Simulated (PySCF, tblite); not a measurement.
# C4H12GeS: geometry, infrared bands and NMR shifts

Aim: predict the infrared bands and NMR shifts of C4H12GeS (`C[C@H](S)[C@@H](C)[GeH3]`).

The runs use tblite 0.8.0 and PySCF 2.14.0, with density-fitted response routines of our own; the level of theory stands in each step. All values are computed, except where a source is named. Atoms count from 0, in the outputs and in this text.

## (1) The molecule as given

18 atoms, charge 0, multiplicity 1; geometry from: force field or distance geometry start.

Bonds of the start (Å): C0–C1 1.53, C1–S2 1.76, C1–C3 1.49, C3–C4 1.50, C3–Ge5 1.97, C0–H6 1.13, C0–H7 1.11, C0–H8 1.10, C1–H9 1.14, S2–H10 1.39, C3–H11 1.09, C4–H12 1.13, C4–H13 1.10, C4–H14 1.09, Ge5–H15 1.57, Ge5–H16 1.53, Ge5–H17 1.55.

## (2) Optimising the geometry with GFN2-xTB

What the job is given:

```
{"job": {"kind": "relax", "xc": "GFN2-xTB", "basis": "xTB"}, "charge": 0, "multiplicity": 1}
C     -1.227400    -1.490900    -0.300400
C     -0.937300    -0.153400     0.374700
S     -2.332200     0.875300     0.664200
C      0.223300     0.437700    -0.358400
C      0.682600     1.762100     0.185600
Ge     1.715900    -0.797600    -0.002600
H     -2.069200    -1.350400    -1.037800
H     -0.347700    -1.759800    -0.914500
H     -1.451700    -2.300100     0.407700
H     -0.542900    -0.462600     1.403200
H     -2.592100     1.849000    -0.292600
H      0.021600     0.403200    -1.428900
H      1.443300     2.149400    -0.547300
H     -0.105000     2.523300     0.264200
H      1.161700     1.610700     1.155700
H      2.829100    -0.037900     0.797500
H      2.287500    -1.322000    -1.324600
H      1.231700    -1.929700     0.942500
```

Command:

```
OMP_NUM_THREADS=1 python probes_run.py task.json out
```

This one command runs all jobs of the session in turn.

The log of the run:

```text
step      E/eV     max force
  0    -538.89341    2.432
  1    -539.17088    1.218
  2    -539.31172    0.825
  3    -539.38430    0.737
  4    -539.44684    0.682
  5    -539.50256    0.735
  6    -539.55304    0.540
  7    -539.58602    0.592
  8    -539.60995    0.538
  9    -539.63132    0.387
 10    -539.65073    0.378
 11    -539.67426    0.457
 12    -539.69735    0.511
 13    -539.71340    0.297
 14    -539.72301    0.224
 15    -539.73025    0.208
 16    -539.73809    0.303
 17    -539.74651    0.243
 18    -539.75483    0.238
 19    -539.76362    0.216
 20    -539.77285    0.286
 21    -539.78086    0.262
 22    -539.78658    0.160
 23    -539.79058    0.125
 24    -539.79408    0.140
 25    -539.79726    0.163
 26    -539.80002    0.138
 27    -539.80300    0.150
 28    -539.80703    0.202
 29    -539.81182    0.227
 30    -539.81614    0.169
 31    -539.81982    0.151
 32    -539.82361    0.179
 33    -539.82834    0.282
 34    -539.83453    0.286
 35    -539.84093    0.258
 36    -539.84584    0.153
 37    -539.84868    0.207
 38    -539.85207    0.170
 39    -539.85600    0.127
 40    -539.85895    0.154
 41    -539.86179    0.184
 42    -539.86458    0.207
 43    -539.86796    0.194
 44    -539.87102    0.148
 45    -539.87357    0.192
 46    -539.87600    0.153
 47    -539.87856    0.130
 48    -539.88130    0.111
 49    -539.88290    0.099
 50    -539.88416    0.096
 51    -539.88638    0.112
 52    -539.88857    0.107
 53    -539.89073    0.112
 54    -539.89216    0.082
 55    -539.89315    0.091
 56    -539.89390    0.074
 57    -539.89467    0.089
 58    -539.89555    0.065
 59    -539.89672    0.077
 60    -539.89726    0.063
 61    -539.89790    0.048
 62    -539.89839    0.057
 63    -539.89910    0.059
 64    -539.89993    0.070
 65    -539.90080    0.084
 66    -539.90153    0.077
 67    -539.90225    0.068
 68    -539.90317    0.079
 69    -539.90438    0.101
 70    -539.90551    0.083
 71    -539.90612    0.058
 72    -539.90646    0.049
 73    -539.90679    0.044
 74    -539.90764    0.055
 75    -539.90820    0.064
 76    -539.90899    0.062
 77    -539.90969    0.092
 78    -539.91085    0.128
 79    -539.91260    0.155
 80    -539.91507    0.160
 81    -539.91766    0.124
 82    -539.92008    0.104
 83    -539.92242    0.128
 84    -539.92211    0.302
 85    -539.92728    0.123
 86    -539.92956    0.084
 87    -539.93250    0.089
 88    -539.93316    0.069
 89    -539.93553    0.078
 90    -539.93732    0.092
 91    -539.93897    0.129
 92    -539.94059    0.101
 93    -539.94266    0.088
 94    -539.94384    0.079
 95    -539.94456    0.068
 96    -539.94529    0.071
 97    -539.94620    0.108
 98    -539.94730    0.114
 99    -539.94840    0.074
100    -539.94926    0.062
101    -539.94996    0.087
102    -539.95062    0.079
103    -539.95130    0.046
104    -539.95165    0.036
105    -539.95195    0.046
106    -539.95225    0.061
107    -539.95255    0.058
108    -539.95282    0.040
109    -539.95302    0.037
110    -539.95314    0.030
111    -539.95321    0.020
112    -539.95325    0.014
113    -539.95330    0.015
114    -539.95335    0.021
115    -539.95341    0.024
116    -539.95350    0.021
117    -539.95360    0.017
118    -539.95368    0.019
119    -539.95373    0.019
120    -539.95379    0.023
121    -539.95387    0.028
122    -539.95396    0.027
123    -539.95404    0.020
124    -539.95408    0.016
125    -539.95411    0.015
126    -539.95414    0.012
127    -539.95416    0.010
128    -539.95418    0.008
```

The steps of the relaxation: (not every step is listed)

| step | energy from step 0 (eV) | largest force (eV/Å) |
| --- | --- | --- |
| 0 | 0.0000 | 2.4317 |
| 1 | -0.2775 | 1.2184 |
| 2 | -0.4183 | 0.8248 |
| 3 | -0.4909 | 0.7366 |
| 4 | -0.5534 | 0.6821 |
| 5 | -0.6091 | 0.7349 |
| 6 | -0.6596 | 0.5400 |
| 7 | -0.6926 | 0.5916 |
| 8 | -0.7165 | 0.5384 |
| 19 | -0.8702 | 0.2165 |
| 30 | -0.9227 | 0.1689 |
| 41 | -0.9684 | 0.1837 |
| 52 | -0.9952 | 0.1072 |
| 63 | -1.0057 | 0.0589 |
| 74 | -1.0142 | 0.0554 |
| 85 | -1.0339 | 0.1234 |
| 96 | -1.0519 | 0.0711 |
| 107 | -1.0591 | 0.0580 |
| 118 | -1.0603 | 0.0186 |
| 123 | -1.0606 | 0.0199 |
| 124 | -1.0607 | 0.0161 |
| 125 | -1.0607 | 0.0149 |
| 126 | -1.0607 | 0.0117 |
| 127 | -1.0607 | 0.0101 |
| 128 | -1.0608 | 0.0075 |

Close pairs (by a distance rule), those that changed most:

| bond | before (Å) | after (Å) | change (Å) |
| --- | --- | --- | --- |
| C1–S2 | 1.757 | 1.845 | +0.088 |
| Ge5–H15 | 1.567 | 1.496 | -0.071 |
| S2–H10 | 1.390 | 1.332 | -0.057 |
| Ge5–H17 | 1.552 | 1.497 | -0.055 |
| C1–H9 | 1.144 | 1.094 | -0.050 |
| C0–H6 | 1.128 | 1.090 | -0.038 |
| C4–H12 | 1.125 | 1.089 | -0.036 |
| Ge5–H16 | 1.533 | 1.498 | -0.035 |

The next job starts from the end point, and lists it.

## (3) Harmonic vibrations with GFN2-xTB

What the job is given:

```
{"job": {"kind": "ir", "xc": "GFN2-xTB", "basis": "xTB"}, "charge": 0, "multiplicity": 1}
C     -1.318665    -1.459464    -0.261712
C     -0.936517    -0.148915     0.401400
S     -2.382852     0.995557     0.358368
C      0.292082     0.502654    -0.213993
C      0.698599     1.760890     0.546064
Ge     1.841072    -0.755647    -0.256796
H     -1.413277    -1.326684    -1.339249
H     -0.554099    -2.213577    -0.067994
H     -2.266864    -1.822642     0.129377
H     -0.778352    -0.301816     1.472880
H     -2.485776     1.028900    -0.969481
H      0.052233     0.779219    -1.247721
H      1.533102     2.252769     0.048876
H     -0.130985     2.463919     0.603945
H      1.003465     1.509700     1.561879
H      3.105838     0.006754    -0.496008
H      1.740016    -1.794799    -1.330982
H      1.992221    -1.470501     1.049491
```

The log of the run:

```text
mode    cm-1     km/mol
  1      60.9      2.11
  2     129.4      0.12
  3     161.3      0.14
  4     200.5      7.94
  5     206.4     16.14
  6     226.4     10.39
  7     238.4      2.27
  8     260.8      1.86
  9     300.8      2.56
 10     331.1      7.12
 11     441.1     10.26
 12     488.1     44.19
 13     519.7     62.82
 14     616.1     32.83
 15     672.9     18.48
 16     775.0    483.17
 17     823.9      5.89
 18     858.1    122.31
 19     865.9    106.19
 20     887.9     10.50
 21     980.8      2.56
 22    1020.8      8.24
 23    1038.3     13.88
 24    1079.7      7.38
 25    1126.9      3.35
 26    1154.7      9.26
 27    1188.8     13.53
 28    1242.6     10.10
 29    1269.1      2.35
 30    1322.9      5.51
 31    1404.1      8.17
 32    1414.6      9.57
 33    1474.6      5.21
 34    1487.7      4.58
 35    1489.1      3.02
 36    1498.5      4.40
 37    1969.0    145.04
 38    2060.1    450.54
 39    2069.2    449.26
 40    2427.8    128.77
 41    2896.3     41.38
 42    2944.0     20.44
 43    2978.8     36.05
 44    3000.9     28.00
 45    3008.2     28.90
 46    3011.4     37.02
 47    3018.8     24.11
 48    3033.3     18.10
```

Hardware: 1 thread of Arm Neoverse N1, shared host.

The strongest bands and the atoms that carry them (share of the mass-weighted mode):

| cm⁻¹ | km/mol | atoms |
| --- | --- | --- |
| 520 | 62.8 | H16 31 %, H15 30 %, C4 10 % |
| 775 | 483.2 | H17 33 %, H16 32 %, H15 31 % |
| 858 | 122.3 | H17 50 %, H16 31 %, H15 16 % |
| 866 | 106.2 | H15 45 %, H16 32 %, H17 13 % |
| 1969 | 145.0 | H16 41 %, H17 31 %, H15 27 % |
| 2060 | 450.5 | H16 57 %, H17 29 %, H15 12 % |
| 2069 | 449.3 | H15 60 %, H17 38 % |
| 2428 | 128.8 | H10 97 % |

## (4) Nuclear shieldings: PBE0/pcSseg-1

Settings changed since step 3:

```diff
@@ -1,2 +1,2 @@
-{"job": {"kind": "ir", "xc": "GFN2-xTB", "basis": "xTB"}, "charge": 0, "multiplicity": 1}
+{"job": {"kind": "nmr", "xc": "PBE0", "basis": "pcSseg-1"}, "charge": 0, "multiplicity": 1}
 C     -1.318665    -1.459464    -0.261712
```

Level: GIAO PBE0/pcSseg-1 NMR shielding, non-relativistic, gas phase.

The log of the run:

```text
coarse grid: 64120 points
cycle   1  E = -2633.9017132357  dE = -2.860e-01  |g| = 8.944e-01  |ddm| = 3.755e+00
cycle   2  E = -2633.8845665372  dE =  1.715e-02  |g| = 8.932e-01  |ddm| = 1.003e+00
cycle   3  E = -2633.9714188682  dE = -8.685e-02  |g| = 9.289e-02  |ddm| = 6.080e-01
cycle   4  E = -2633.9725803345  dE = -1.161e-03  |g| = 4.353e-02  |ddm| = 1.250e-01
cycle   5  E = -2633.9730578710  dE = -4.775e-04  |g| = 5.722e-03  |ddm| = 4.852e-02
cycle   6  E = -2633.9730648709  dE = -7.000e-06  |g| = 1.971e-03  |ddm| = 7.858e-03
final grid: 134080 points
cycle   7  E = -2633.9730593783  dE =  4.797e-07  |g| = 2.443e-03  |ddm| = 4.820e-03
cycle   8  E = -2633.9730580568  dE =  1.322e-06  |g| = 3.340e-03  |ddm| = 5.868e-03
cycle   9  E = -2633.9730608731  dE = -2.816e-06  |g| = 2.699e-04  |ddm| = 3.492e-03
cycle  10  E = -2633.9730608901  dE = -1.696e-08  |g| = 3.730e-05  |ddm| = 3.033e-04
cycle  11  E = -2633.9730608904  dE = -2.674e-10  |g| = 5.800e-06  |ddm| = 3.772e-05
converged SCF energy = -2633.9730608904

GIAO shielding tensors (ppm)
atom      isotropic    diamagn.    paramagn.     s11        s22        s33       span
  0 C      154.274     248.442     -94.168    131.902    149.983    180.938     49.035
  1 C      136.223     247.944    -111.721    113.978    141.614    153.078     39.100
  2 S      516.881    1056.387    -539.506    348.003    403.709    798.931    450.928
  3 C      150.331     249.563     -99.232    137.470    143.106    170.418     32.949
  4 C      164.922     246.250     -81.328    150.170    159.953    184.642     34.472
  5 Ge    1553.434    2756.697   -1203.263   1471.633   1499.194   1689.475    217.842
  6 H       30.604      31.426      -0.822     27.711     28.869     35.232      7.521
  7 H       30.050      30.999      -0.949     23.699     30.787     35.664     11.965
  8 H       29.754      29.777      -0.023     24.648     28.151     36.464     11.816
  9 H       29.511      32.546      -3.035     26.079     28.887     33.568      7.489
 10 H       30.625      31.271      -0.646     24.474     28.783     38.619     14.145
 11 H       30.815      33.728      -2.913     27.954     30.198     34.293      6.340
 12 H       30.460      29.970       0.490     25.174     28.476     37.730     12.556
 13 H       29.004      29.667      -0.663     22.784     29.722     34.505     11.721
 14 H       30.845      30.566       0.279     26.623     28.926     36.987     10.364
 15 H       28.317      29.936      -1.619     21.188     23.383     40.380     19.192
 16 H       27.962      30.045      -2.083     20.733     23.771     39.383     18.649
 17 H       28.378      30.188      -1.810     21.986     23.866     39.282     17.295
```

It took 61 s on 1 thread of Arm Neoverse N1, shared host; peak memory 0.8 GiB.

Shifts follow as δ = σ(reference) − σ, with reference shieldings (ppm) from runs at the same level and on the same kind of geometry: 1H TMS 31.72, 13C TMS 186.9, 33S CS2 504, 73Ge GeMe4 1331. The references are single molecules in the gas phase. Atoms listed in one row are averaged.

| atoms | environment | σ (ppm) | δ (ppm) |
| --- | --- | --- | --- |
| C1 | sp3 CH bonded to S | 136.2 | 50.7 |
| C3 | sp3 CH bonded to Ge | 150.3 | 36.6 |
| C0 | methyl carbon | 154.3 | 32.7 |
| C4 | methyl carbon | 164.9 | 22.0 |
| H15, H16, H17 | hydrogen on a germanium bonded to C | 28.22 | 3.50 |
| H9 | hydrogen on an sp3 CH bonded to S | 29.51 | 2.21 |
| H12, H13, H14 | hydrogen on a methyl carbon | 30.10 | 1.61 |
| H6, H7, H8 | hydrogen on a methyl carbon | 30.14 | 1.58 |
| H10 | hydrogen on a thiol sulfur | 30.63 | 1.09 |
| H11 | hydrogen on an sp3 CH bonded to Ge | 30.82 | 0.90 |
| S2 | thiol sulfur | 517 | -13 |
| Ge5 | germanium bonded to C, 3 H | 1553 | -222 |

The run also stored atomic charges by several schemes (e):

| atoms | Mulliken | IAO | Hirshfeld | ESP fit |
| --- | --- | --- | --- | --- |
| C0 | -0.19 | -0.42 | -0.12 | -0.64 |
| C1 | -0.40 | -0.16 | -0.02 | 0.10 |
| S2 | -0.09 | -0.09 | -0.04 | -0.34 |
| C3 | -0.52 | -0.32 | -0.10 | -0.10 |
| C4 | -0.18 | -0.42 | -0.13 | -0.27 |
| Ge5 | 0.23 | 0.44 | 0.30 | 0.17 |

Mayer bond orders: C0–C1 1.01, C1–S2 1.02, C1–C3 0.94, C3–C4 1.02, C3–Ge5 0.88.

## (5) What came out

```
                                                              quantity                                   value
                             strongest single infrared mode (GFN2-xTB)                    775 cm⁻¹, 483 km/mol
                                          zero-point energy (GFN2-xTB)                           88.2 kcal/mol
                                13C shifts against TMS (PBE0/pcSseg-1)              50.7, 36.6, 32.7, 22.0 ppm
1H shifts against TMS (PBE0/pcSseg-1, means over atoms taken as alike)  3.50, 2.21, 1.61, 1.58, 1.09, 0.90 ppm
                                33S shifts against CS2 (PBE0/pcSseg-1)                                 -13 ppm
                             73Ge shifts against GeMe4 (PBE0/pcSseg-1)                                -222 ppm
```

In words: Relaxing lowered the energy by 1.061 eV in 128 steps; the close pair that moved most is C1–S2, from 1.757 to 1.845 Å. All 48 modes are real, so the xTB geometry is a minimum. The strongest single mode, at 775 cm⁻¹, has its largest shares on H17, H16 and H15 (the list is cut at 3 atoms). GFN2-xTB is a fitted tight-binding method: band positions and strengths are rough. Its intensities can rank the bands wrongly. At PBE0/pcSseg-1: Shielding is most anisotropic at S2 (span 451 ppm, paramagnetic term -540 ppm). Spin-orbit coupling is left out, which matters for shieldings and couplings at and beside the heavy atoms.
